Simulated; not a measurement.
# LiMo3: which structure is lowest, part 2 of 4

Which of 2 starting structures gives the lowest energy for LiMo3? Each is relaxed alike.

DFT PBE, scalar-relativistic, plane waves, PAW. Earlier steps stand in the parts before.

## Step 4: Relaxing cell and atoms (candidate A)

The input, input.yaml:

```yaml
crystal:
  lattice:
    - [-1.8800135984, 1.8800135984, 4.2356948012]
    - [1.8800135984, -1.8800135984, 4.2356948012]
    - [1.8800135984, 1.8800135984, -4.2356948012]
  atoms:
    - { symbol: Li, position: [0.0, 0.0, 0.0] }
    - { symbol: Mo, position: [0.5, 0.5, 0.0] }
    - { symbol: Mo, position: [0.25, 0.75, 0.5] }
    - { symbol: Mo, position: [0.75, 0.25, 0.5] }
basis:
  ecutwfc: 420
kpoints:
  mp_grid: { grid: [18, 18, 18] }
hamiltonian:
  xc: pbe
scf:
  occupations: { method: gaussian, width: 0.1 }
output:
  forces: true
  stress: true
  eigenvalues: true
relax:
  adjacent_minimum: "off"
  f_tol: 0.01
  max_steps: 80
  cell: { stress_tol: 0.05 }
```

On the command line:

```
$ dft run input.yaml --threads 1 --pin off --max-ram 2560MiB --backend cpu --events-out ev --progress --plain --runs-dir out
```

Log:

```text
Warning: RAYON_NUM_THREADS=1 ignored (pool sized by the plan → 1); use --threads N
Engine: dft, aarch64-unknown-linux-gnu
Pseudopotentials: kind: paw
Pseudopotential: Li, paw, valence charge 3, recommended cutoff 420 eV (normal), Li.paw
Pseudopotential: Mo, paw, valence charge 14, recommended cutoff 420 eV (normal), Mo.paw
Functional definition: PBE
  parameter kappa = 0.804
  parameter beta = 0.06672455060314922
  exchange = pbe_x(kappa = kappa, mu = beta*pi^2/3)
  correlation = pbe_c(beta = beta)
Crystal: 4 atoms, lattice volume = 59.883 Å³
Basis set: ecut = 420 eV, 1179 PW (Γ), exchange–correlation on 72×72×72 points (8 copies of the dense FFT grid, shifted against one another)
Bands: 27, of which v1, the nominal top of the filled ones, is band 23 counted from 1 (22 counted from 0)
Symmetry: 16 space group operations
Space group: I4/mmm (ITA 139), of the structure as read, at distance tolerance 3.9e-5 Å
k-points: 480 of 5832
Non-local potential: Li, projectors of the file, l = 0: 3, l = 1: 2, l = 2: 1
Non-local potential: Mo, projectors of the file, l = 0: 3, l = 1: 2, l = 2: 2, l = 3: 1
PAW form: soft (Blöchl's): semilocal exchange-correlation on the pseudo side does not see the compensation charge
PAW one-centre angular grid: Li, 110 points (default); XC on 64 Gauss nodes
PAW one-centre angular grid: Mo, 590 points (default); XC on 64 Gauss nodes
Initial density: superposition of atomic densities (neutral atoms: chi_scale 0, normalization atom), corrected by the library's trained network
Initial wavefunctions: pseudopotential atomic-orbital guess
Functional: x = pbe(κ = 0.804, μ = 0.2195149727645171), c = pbe(β = 0.06672455060314922)
SCF iter   1: F=—  HF=-15070.835675 eV  |F-HF|=—  |Δ(HF+E_count)|=         —  Δρ=8.86e-3  dr2=8.49e-2  ethr=1.77e-3  ⟨swp⟩=4.8  Hψ=46913  notcnv=0
preconditioner: auto → Kerker (q_TF=auto, 2.601 Å⁻¹)  [metal: Δε(μ)=0.003 eV  Ē_g=3.545 eV  σ=0.100 eV  W_gap=0.02  n_scr=14 (ndim 8)  ℏωp=20.9 eV  f_vac=0.000  D(μ)=2.53/eV (n_scr^D=14)]
SCF iter   2: F=—  HF=-15070.825784 eV  |F-HF|=—  |Δ(HF+E_count)|=   9.89e-3  Δρ=4.41e-3  dr2=2.21e-2  ethr=1.89e-4  ⟨swp⟩=1.0  Hψ=16800  notcnv=0
SCF iter   3: F=—  HF=-15070.821436 eV  |F-HF|=—  |Δ(HF+E_count)|=   4.35e-3  Δρ=7.97e-4  dr2=7.77e-4  ethr=4.92e-5  ⟨swp⟩=2.0  Hψ=16367  notcnv=0  defer=1
SCF iter   4: F=—  HF=-15070.821203 eV  |F-HF|=—  |Δ(HF+E_count)|=   2.33e-4  Δρ=1.93e-4  dr2=3.31e-5  ethr=1.73e-6  ⟨swp⟩=2.0  Hψ=17343  notcnv=0  defer=3
SCF iter   5: F=—  HF=-15070.821196 eV  |F-HF|=—  |Δ(HF+E_count)|=   7.29e-6  Δρ=4.96e-5  dr2=1.58e-6  ethr=7.36e-8  ⟨swp⟩=2.1  Hψ=21724  notcnv=0  defer=3
SCF iter   6: F=-15070.821195 eV  HF=-15070.821195 eV  |F-HF|=2.95e-8  |Δ(HF+E_count)|=   2.68e-7  Δρ=1.06e-5  dr2=7.52e-8  ethr=2.22e-10  ⟨swp⟩=3.8  Hψ=51782  notcnv=0
the search or the solves at the SCF's close seem to have found levels that the self-consistency loop had missed (the run counts 1). By its estimate they hold under 1e-12 electrons; where the run keeps them, the occupations were computed again with them
SCF 1 converged in 6 iterations: F = -15070.821195 eV  dr2 = 7.52e-8
relax step   1: F+E_penalty+E_count = -15070.82119542 eV  Δ(F+E_penalty+E_count) = +0.000e0 eV  max|allowed force component| = 5.638e-18 eV/Å  Δτ_max = 0.0000 Å  P = +0.006 GPa  Ω = 59.883 Å³  (6 SCF iters, dr2 threshold 1.00e-7 eV, accepted)
Crystal: 4 atoms, lattice volume = 59.966 Å³
Initial density: handed on by an earlier stage of this run
Initial wavefunctions: those handed on with the density
iter 1 solved again at ethr=1.01e-6 eV; its pass at ethr=3.10e-3 eV (dr2=4.56e-4 eV) is discarded
SCF iter   1: F=—  HF=-15070.822037 eV  |F-HF|=—  |Δ(HF+E_count)|=         —  Δρ=8.00e-4  dr2=4.65e-4  ethr=1.01e-6  ⟨swp⟩=2.1  Hψ=73698  notcnv=0
preconditioner: auto → Kerker (q_TF=auto, 2.601 Å⁻¹)  [metal: Δε(μ)=0.001 eV  Ē_g=3.529 eV  σ=0.100 eV  W_gap=0.01  n_scr=14 (ndim 8)  ℏωp=20.9 eV  f_vac=0.000  D(μ)=2.65/eV (n_scr^D=30)]
SCF iter   2: F=—  HF=-15070.822018 eV  |F-HF|=—  |Δ(HF+E_count)|=   1.91e-5  Δρ=4.38e-4  dr2=1.08e-4  ethr=1.01e-6  ⟨swp⟩=1.0  Hψ=12967  notcnv=0
SCF iter   3: F=—  HF=-15070.822016 eV  |F-HF|=—  |Δ(HF+E_count)|=   1.49e-6  Δρ=6.48e-5  dr2=1.88e-6  ethr=2.39e-7  ⟨swp⟩=1.5  Hψ=13399  notcnv=0
iter 4 did not close the SCF: its close was put off for the readings that it lacked (scf_convergence_deferred on its scf_iter line)
SCF iter   4: F=-15070.822016 eV  HF=-15070.822016 eV  |F-HF|=1.34e-9  |Δ(HF+E_count)|=   1.18e-7  Δρ=9.02e-6  dr2=3.11e-8  ethr=4.17e-9  ⟨swp⟩=2.1  Hψ=16816  notcnv=0
iter 5 did not close the SCF: its close was put off for the readings that it lacked (scf_convergence_deferred on its scf_iter line)
SCF iter   5: F=-15070.822016 eV  HF=-15070.822016 eV  |F-HF|=5.46e-10  |Δ(HF+E_count)|=   4.52e-9  Δρ=1.51e-6  dr2=1.47e-9  ethr=6.90e-11  ⟨swp⟩=2.1  Hψ=18545  notcnv=0
SCF iter   6: F=-15070.822016 eV  HF=-15070.822016 eV  |F-HF|=7.28e-11  |Δ(HF+E_count)|=  2.06e-10  Δρ=3.86e-7  dr2=1.40e-10  ethr=3.26e-12  ⟨swp⟩=1.0  Hψ=32832  notcnv=0
SCF 2 converged in 6 iterations: F = -15070.822016 eV  dr2 = 1.40e-10
relax step   2: F+E_penalty+E_count = -15070.82201630 eV  Δ(F+E_penalty+E_count) = -8.209e-4 eV  max|allowed force component| = 5.204e-18 eV/Å  Δτ_max = 0.0000 Å  P = -0.269 GPa  Ω = 59.966 Å³  energy of the carried Pulay correction = -1.393e-5 eV  (6 SCF iters, dr2 threshold 4.00e-7 eV, accepted)
Crystal: 4 atoms, lattice volume = 59.795 Å³
iter 1 solved again at ethr=1.17e-7 eV; its pass at ethr=3.10e-3 eV (dr2=5.25e-5 eV) is discarded
SCF iter   1: F=—  HF=-15070.822075 eV  |F-HF|=—  |Δ(HF+E_count)|=         —  Δρ=2.43e-4  dr2=3.77e-5  ethr=1.17e-7  ⟨swp⟩=3.2  Hψ=72410  notcnv=0
preconditioner: auto → Kerker (q_TF=auto, 2.602 Å⁻¹)  [metal: Δε(μ)=0.002 eV  Ē_g=3.542 eV  σ=0.100 eV  W_gap=0.01  n_scr=14 (ndim 8)  ℏωp=20.9 eV  f_vac=0.000  D(μ)=2.62/eV (n_scr^D=30)]
SCF iter   2: F=—  HF=-15070.822073 eV  |F-HF|=—  |Δ(HF+E_count)|=   1.68e-6  Δρ=1.43e-4  dr2=1.20e-5  ethr=8.38e-8  ⟨swp⟩=1.0  Hψ=12970  notcnv=0
SCF iter   3: F=—  HF=-15070.822072 eV  |F-HF|=—  |Δ(HF+E_count)|=   1.15e-6  Δρ=2.04e-5  dr2=4.38e-7  ethr=2.66e-8  ⟨swp⟩=2.0  Hψ=16174  notcnv=0
iter 4 did not close the SCF: its close was put off for the readings that it lacked (scf_convergence_deferred on its scf_iter line)
SCF iter   4: F=-15070.822072 eV  HF=-15070.822072 eV  |F-HF|=1.48e-8  |Δ(HF+E_count)|=   1.06e-7  Δρ=6.16e-6  dr2=3.16e-8  ethr=9.73e-10  ⟨swp⟩=2.0  Hψ=16643  notcnv=0
iter 5 did not close the SCF: its close was put off for the readings that it lacked (scf_convergence_deferred on its scf_iter line)
SCF iter   5: F=-15070.822072 eV  HF=-15070.822072 eV  |F-HF|=2.47e-10  |Δ(HF+E_count)|=   6.58e-9  Δρ=1.46e-6  dr2=1.30e-9  ethr=7.02e-11  ⟨swp⟩=2.0  Hψ=21914  notcnv=0
SCF iter   6: F=-15070.822072 eV  HF=-15070.822072 eV  |F-HF|=1.64e-11  |Δ(HF+E_count)|=  1.24e-10  Δρ=2.74e-7  dr2=4.06e-11  ethr=2.88e-12  ⟨swp⟩=1.0  Hψ=35667  notcnv=0
SCF 3 converged in 6 iterations: F = -15070.822072 eV  dr2 = 4.06e-11
relax step   3: F+E_penalty+E_count = -15070.82207215 eV  Δ(F+E_penalty+E_count) = -5.586e-5 eV  max|allowed force component| = 1.874e-29 eV/Å  Δτ_max = 0.0000 Å  P = +0.242 GPa  Ω = 59.795 Å³  energy of the carried Pulay correction = +2.435e-5 eV  (6 SCF iters, dr2 threshold 2.24e-7 eV, accepted)
Crystal: 4 atoms, lattice volume = 59.876 Å³
iter 1 solved again at ethr=2.62e-8 eV; its pass at ethr=3.10e-3 eV (dr2=1.18e-5 eV) is discarded
SCF iter   1: F=—  HF=-15070.822123 eV  |F-HF|=—  |Δ(HF+E_count)|=         —  Δρ=1.15e-4  dr2=8.48e-6  ethr=2.62e-8  ⟨swp⟩=3.2  Hψ=72018  notcnv=0
preconditioner: auto → Kerker (q_TF=auto, 2.601 Å⁻¹)  [metal: Δε(μ)=0.002 eV  Ē_g=3.536 eV  σ=0.100 eV  W_gap=0.01  n_scr=14 (ndim 8)  ℏωp=20.9 eV  f_vac=0.000  D(μ)=2.63/eV (n_scr^D=30)]
SCF iter   2: F=—  HF=-15070.822124 eV  |F-HF|=—  |Δ(HF+E_count)|=   2.41e-7  Δρ=6.76e-5  dr2=2.67e-6  ethr=1.89e-8  ⟨swp⟩=1.0  Hψ=12972  notcnv=0
iter 3 did not close the SCF: its close was put off for the readings that it lacked (scf_convergence_deferred on its scf_iter line)
SCF iter   3: F=-15070.822123 eV  HF=-15070.822123 eV  |F-HF|=5.77e-8  |Δ(HF+E_count)|=   2.52e-7  Δρ=9.86e-6  dr2=1.03e-7  ethr=5.92e-9  ⟨swp⟩=2.0  Hψ=16039  notcnv=0
iter 4 did not close the SCF: its close was put off for the readings that it lacked (scf_convergence_deferred on its scf_iter line)
SCF iter   4: F=-15070.822123 eV  HF=-15070.822123 eV  |F-HF|=3.58e-9  |Δ(HF+E_count)|=   2.53e-8  Δρ=2.96e-6  dr2=7.48e-9  ethr=2.29e-10  ⟨swp⟩=2.0  Hψ=16508  notcnv=0
iter 5 did not close the SCF: its close was put off for the readings that it lacked (scf_convergence_deferred on its scf_iter line)
SCF iter   5: F=-15070.822123 eV  HF=-15070.822123 eV  |F-HF|=6.37e-11  |Δ(HF+E_count)|=   1.60e-9  Δρ=7.20e-7  dr2=3.17e-10  ethr=1.66e-11  ⟨swp⟩=2.0  Hψ=21741  notcnv=0
SCF iter   6: F=-15070.822123 eV  HF=-15070.822123 eV  |F-HF|=3.64e-12  |Δ(HF+E_count)|=  2.73e-11  Δρ=1.35e-7  dr2=9.91e-12  ethr=1.00e-12  ⟨swp⟩=1.0  Hψ=29853  notcnv=0
SCF 4 converged in 6 iterations: F = -15070.822123 eV  dr2 = 9.91e-12
relax step   4: F+E_penalty+E_count = -15070.82212343 eV  Δ(F+E_penalty+E_count) = -5.127e-5 eV  max|allowed force component| = 3.903e-18 eV/Å  Δτ_max = 0.0000 Å  P = -0.001 GPa  Ω = 59.876 Å³  energy of the carried Pulay correction = +6.237e-6 eV  (6 SCF iters, dr2 threshold 1.81e-7 eV, accepted)
Initial wavefunctions: pseudopotential atomic-orbital guess (no wavefunctions were taken with the density)
iter 1 solved again at ethr=4.86e-8 eV; its pass at ethr=3.10e-3 eV (dr2=2.19e-5 eV) is discarded
SCF iter   1: F=—  HF=-15070.822109 eV  |F-HF|=—  |Δ(HF+E_count)|=         —  Δρ=6.60e-5  dr2=6.38e-8  ethr=4.86e-8  ⟨swp⟩=3.0  Hψ=80229  notcnv=0
SCF iter   2: F=—  HF=-15070.822115 eV  |F-HF|=—  |Δ(HF+E_count)|=   6.12e-6  Δρ=3.35e-5  dr2=1.63e-8  ethr=1.42e-10  ⟨swp⟩=2.0  Hψ=22361  notcnv=0
SCF iter   3: F=—  HF=-15070.822117 eV  |F-HF|=—  |Δ(HF+E_count)|=   1.81e-6  Δρ=7.89e-7  dr2=1.88e-10  ethr=3.61e-11  ⟨swp⟩=2.1  Hψ=20619  notcnv=0
iter 4 did not close the SCF: its close was put off for the readings that it lacked (scf_convergence_deferred on its scf_iter line)
SCF iter   4: F=-15070.822117 eV  HF=-15070.822117 eV  |F-HF|=7.28e-12  |Δ(HF+E_count)|=  3.47e-10  Δρ=2.58e-7  dr2=2.43e-11  ethr=1.00e-12  ⟨swp⟩=1.5  Hψ=14594  notcnv=0
iter 5 did not close the SCF: its close was put off for the readings that it lacked (scf_convergence_deferred on its scf_iter line)
SCF iter   5: F=-15070.822117 eV  HF=-15070.822117 eV  |F-HF|=0.00e0  |Δ(HF+E_count)|=  3.64e-12  Δρ=3.08e-8  dr2=3.91e-13  ethr=1.00e-12  ⟨swp⟩=1.0  Hψ=12960  notcnv=0
iter 6 did not close the SCF: its close was put off for the readings that it lacked (scf_convergence_deferred on its scf_iter line)
SCF iter   6: F=-15070.822117 eV  HF=-15070.822117 eV  |F-HF|=3.64e-12  |Δ(HF+E_count)|=  3.64e-12  Δρ=6.40e-9  dr2=2.28e-14  ethr=1.00e-12  ⟨swp⟩=1.0  Hψ=12960  notcnv=0
iter 7 did not close the SCF: its close was put off for the readings that it lacked (scf_convergence_deferred on its scf_iter line)
SCF iter   7: F=-15070.822117 eV  HF=-15070.822117 eV  |F-HF|=0.00e0  |Δ(HF+E_count)|=  5.46e-12  Δρ=1.22e-9  dr2=8.19e-16  ethr=1.00e-12  ⟨swp⟩=1.0  Hψ=12960  notcnv=0
SCF iter   8: F=-15070.822117 eV  HF=-15070.822117 eV  |F-HF|=7.28e-12  |Δ(HF+E_count)|=  5.46e-12  Δρ=2.42e-10  dr2=5.11e-17  ethr=1.00e-12  ⟨swp⟩=1.0  Hψ=27840  notcnv=0
SCF 5 converged in 8 iterations: F = -15070.822117 eV  dr2 = 5.11e-17
relax step   5: F+E_penalty+E_count = -15070.82211661 eV  Δ(F+E_penalty+E_count) = +6.812e-6 eV  max|allowed force component| = 4.337e-18 eV/Å  Δτ_max = 0.0000 Å  P = -0.000 GPa  Ω = 59.876 Å³  stress off target by 7.27e-4 GPa  SCF on the basis re-selected at this cell (its energy is not comparable with the rows above)  (8 SCF iters)
basis re-selected at this cell: Δ(F+E_penalty+E_count) = +6.812e-6 eV, ΔP = +0.000 GPa vs the last step (what re-selecting the basis moved, of the pressure what is left beyond the Pulay correction that the steps carried, after the strain that the cell walked since its last selection, with what the two solves' SCF thresholds leave and, on support functions, any second-order correction that the steps lacked; it is no measure of the basis error at this ecutwfc). This SCF's stress stands 7.27e-4 GPa from its target on what of the cell is left free (relax.cell.stress_tol is 5.00e-2 GPa) and its largest allowed force component is 4.34e-18 eV/Å (relax.f_tol is 1.00e-2 eV/Å): within both
SCF converged after 8 iterations
Free energy (F): -15070.822117 eV
Harris-Foulkes:  -15070.822117 eV  (|F-HF|=7.28e-12)
Internal energy: -15070.808950 eV  (E = F + TS)
E sigma→0 (E₀):  -15070.815533 eV
Entropy (-TS):   -0.013166 eV (-3.292 meV/atom)
Fermi energy:    16.587761 eV
--- Per-component energies (eV) ---
  E_band       = -373.175307
  E_kinetic    = 1344.426934
  E_local      = -2993.202042  (includes V_loc(G=0)·N_el)
  E_nonlocal   = 398.083185
  E_hartree    = 1010.969878
  E_xc         = -559.834059
  E_vxc        = -699.014437  (∫ρ·V_xc dr)
  E_paw        = -9625.518877  (= ΣΔE_a)
  E_vpaw       = -445.408840  (= ΣTr[D̂ρ^β])
  E_aug_tail   = 0.000138  (compensation charges beyond the density's cutoff)
  E_ewald      = -4645.734106
  E_smearing   = -0.013166  (= −TS)
  E_closure    = 0.000000  (closes the sum)
  Σ components = -15070.822117   (vs F -15070.822117, Δ=0.00e0)
--- Forces (eV/Å), atoms counted from 1 ---
  atom   1  Li     0.00000000     0.00000000     0.00000000
  atom   2  Mo     0.00000000     0.00000000     0.00000000
  atom   3  Mo     0.00000000     0.00000000     0.00000000
  atom   4  Mo     0.00000000     0.00000000     0.00000000
  max |Σ_I F_I| component: 1.04e-17 eV/Å
--- Stress (GPa, compression-positive) ---
       -0.000727       0.000000       0.000000
        0.000000      -0.000727      -0.000000
        0.000000       0.000000      -0.000018
  P = ⅓ Tr σ = -0.0005 GPa (-0.005 kbar)
--- Band table (eV; the first three rows and the last of 480) ---
  k-point 0: bands = ["-44.2217", "-43.9962", "-43.8468", "-27.6639", "-18.6688", "-18.6688", "-18.6127", "-18.1817", "-18.1817", "-17.8931", "-17.6407", "-17.5794", "-17.5794", "10.4471", "12.1967", "12.6279", "12.9629", "14.5988", "14.5988", "15.1383", "15.7465", "15.7465", "17.4372", "17.5378", "18.1476", "18.6893", "19.3771"]
  k-point 1: bands = ["-44.2169", "-43.9961", "-43.8515", "-27.6640", "-18.6952", "-18.6354", "-18.5841", "-18.1945", "-18.1835", "-17.8848", "-17.6439", "-17.6181", "-17.5764", "10.5338", "12.2809", "12.6852", "13.0344", "14.5053", "14.6668", "15.1731", "15.6809", "15.7327", "17.4263", "17.5849", "18.0827", "18.1432", "19.3683"]
  k-point 2: bands = ["-44.2032", "-43.9960", "-43.8650", "-27.6642", "-18.7389", "-18.5386", "-18.5335", "-18.2284", "-18.1896", "-17.8637", "-17.7278", "-17.6536", "-17.5681", "10.7805", "12.5310", "12.8340", "13.2616", "14.2641", "14.8637", "15.2808", "15.4950", "15.6946", "17.2663", "17.3863", "17.7220", "18.1222", "19.2574"]
  k-point 479: bands = ["-44.1590", "-44.0604", "-43.8471", "-27.6650", "-18.7489", "-18.7489", "-18.1824", "-18.0938", "-18.0672", "-18.0672", "-17.8847", "-17.6081", "-17.6081", "11.5222", "11.7528", "13.1757", "13.3460", "13.3460", "13.4483", "13.6953", "15.7701", "16.9389", "17.8236", "18.4715", "18.4715", "19.8434", "19.8434"]
--- Relaxed structure (4 steps of the walk, 4 accepted, 1 SCFs on fresh bases) ---
  F+E_penalty+E_count = -15070.82211661 eV   max|allowed force component| = 4.337e-18 eV/Å   (the final SCF, on the basis selected at the relaxed cell)
  cell:  # Å, volume = 59.8758 Å³
    - [-1.8745987147100325, 1.8745987147100325, 4.259656700381701]
    - [1.8745987147100325, -1.8745987147100325, 4.259656700381701]
    - [1.8745987147100325, 1.8745987147100325, -4.259656700381701]
  atoms:
    - { symbol: Li, position: [-4.2102986212112114e-36, -1.8071838378393375e-35, -3.5070305701123213e-35] }
    - { symbol: Mo, position: [0.5, 0.5, 2.0565989497551683e-35] }
    - { symbol: Mo, position: [0.24999999999999997, 0.7500000000000001, 0.5000000000000001] }
    - { symbol: Mo, position: [0.7500000000000001, 0.24999999999999997, 0.5000000000000001] }
```

Wall time 2.9 min (1 thread of Arm Neoverse V2, shared host); peak memory 0.82 GiB.

Relaxation path:

| step | energy from step 1 (eV/cell) | largest force component (eV/Å) | pressure (GPa) | volume (Å³) |
| --- | --- | --- | --- | --- |
| 1 | 0.0000 | 0.0000 | 0.01 | 59.88 |
| 2 | -0.0008 | 0.0000 | -0.27 | 59.97 |
| 3 | -0.0009 | 0.0000 | 0.24 | 59.79 |
| 4 | -0.0009 | 0.0000 | 0.00 | 59.88 |
| 5 | -0.0009 | 0.0000 | 0.00 | 59.88 |

Step 1 is the start. Step 5 repeats the geometry before it on a plane-wave basis chosen anew for that cell, so its energy need not be comparable with the rows above.

Lengths and angles in the start's conventional setting:

|  | before | after | change |
| --- | --- | --- | --- |
| a (Å) | 3.760 | 3.749 | -0.3 % |
| b (Å) | 3.760 | 3.749 | -0.3 % |
| c (Å) | 8.471 | 8.519 | +0.6 % |
| volume (Å³/atom) | 14.97 | 14.97 | 0.0 % |
| shortest distance (Å) | 2.659 | 2.651 | -0.3 % |
| space group (0.01 Å) | I4/mmm | I4/mmm | same |

Forces and stress were held to the start's 16 operations: a distortion of lower symmetry was not tested.

## Step 5: Candidate B: Cu3Au (L1_2) type (Pm-3m, No. 221)

Symmetry: Pm-3m, No. 221, cubic system. Conventional cell: a = 3.803 Å, b = 3.803 Å, c = 3.803 Å, α = 90.00°, β = 90.00°, γ = 90.00°. Li (site symmetry m-3m) has 12 Mo at 2.69 Å as nearest neighbours. Around Mo (site symmetry 4/mmm) lie 4 Li at 2.69 Å and 8 Mo at 2.69 Å.

```cif
data_structure
_symmetry_space_group_name_H-M 'Pm-3m'
_symmetry_Int_Tables_number 221
_cell_length_a 3.8035
_cell_length_b 3.8035
_cell_length_c 3.8035
_cell_angle_alpha 90.000
_cell_angle_beta 90.000
_cell_angle_gamma 90.000
_cell_volume 55.02
loop_
_atom_site_label
_atom_site_type_symbol
_atom_site_symmetry_multiplicity
_atom_site_Wyckoff_symbol
_atom_site_fract_x
_atom_site_fract_y
_atom_site_fract_z
_atom_site_occupancy
Li1 Li 1 a 0.00000 0.00000 0.00000 1
Mo1 Mo 3 c 0.00000 0.50000 0.50000 1
```

## Step 6: A first look at the start (candidate B)

The input, input.yaml:

```yaml
crystal:
  lattice:
    - [3.8034765194, 0.0, 0.0]
    - [0.0, 3.8034765194, 0.0]
    - [0.0, 0.0, 3.8034765194]
  atoms:
    - { symbol: Li, position: [0.0, 0.0, 0.0] }
    - { symbol: Mo, position: [0.0, 0.5, 0.5] }
    - { symbol: Mo, position: [0.5, 0.0, 0.5] }
    - { symbol: Mo, position: [0.5, 0.5, 0.0] }
basis:
  ecutwfc: 420
kpoints:
  mp_grid: { grid: [6, 6, 6] }
hamiltonian:
  xc: pbe
scf:
  occupations: { method: gaussian, width: 0.1 }
  lower_state_search: "off"
output:
  forces: true
  stress: true
  eigenvalues: true
```

On the command line:

```
$ dft run input.yaml --threads 1 --pin off --max-ram 2560MiB --backend cpu --events-out ev --progress --plain --runs-dir out
```

Log, cut to the lines that bear on the results:

```text
Warning: RAYON_NUM_THREADS=1 ignored (pool sized by the plan → 1); use --threads N
[...]
[... 4 set-up lines as earlier in the session ...]
[...]
Crystal: 4 atoms, lattice volume = 55.023 Å³
[...]
--- Forces (eV/Å), atoms counted from 1 ---
  atom   1  Li    -0.00000000    -0.00000000     0.00000000
  atom   2  Mo     0.00000000     0.00000000     0.00000000
  atom   3  Mo    -0.00000000    -0.00000000     0.00000000
  atom   4  Mo    -0.00000000     0.00000000     0.00000000
[...]
--- Stress (GPa, compression-positive) ---
       16.184230       0.000000       0.000000
        0.000000      16.184230       0.000000
        0.000000       0.000000      16.184230
  P = ⅓ Tr σ = 16.1842 GPa (161.842 kbar)
--- Band table (eV; the first three rows and the last of 20) ---
[...]
```

Wall time 1.3 s (1 thread of Arm Neoverse V2, shared host); peak memory 0.31 GiB.

Read-out: pressure 16.2 GPa, largest force 0.00 eV/Å, gap on this mesh none (metal). Stress or forces are large, so a loose relaxation on a coarse mesh comes first.

(Part 2 of 4 ends here.)
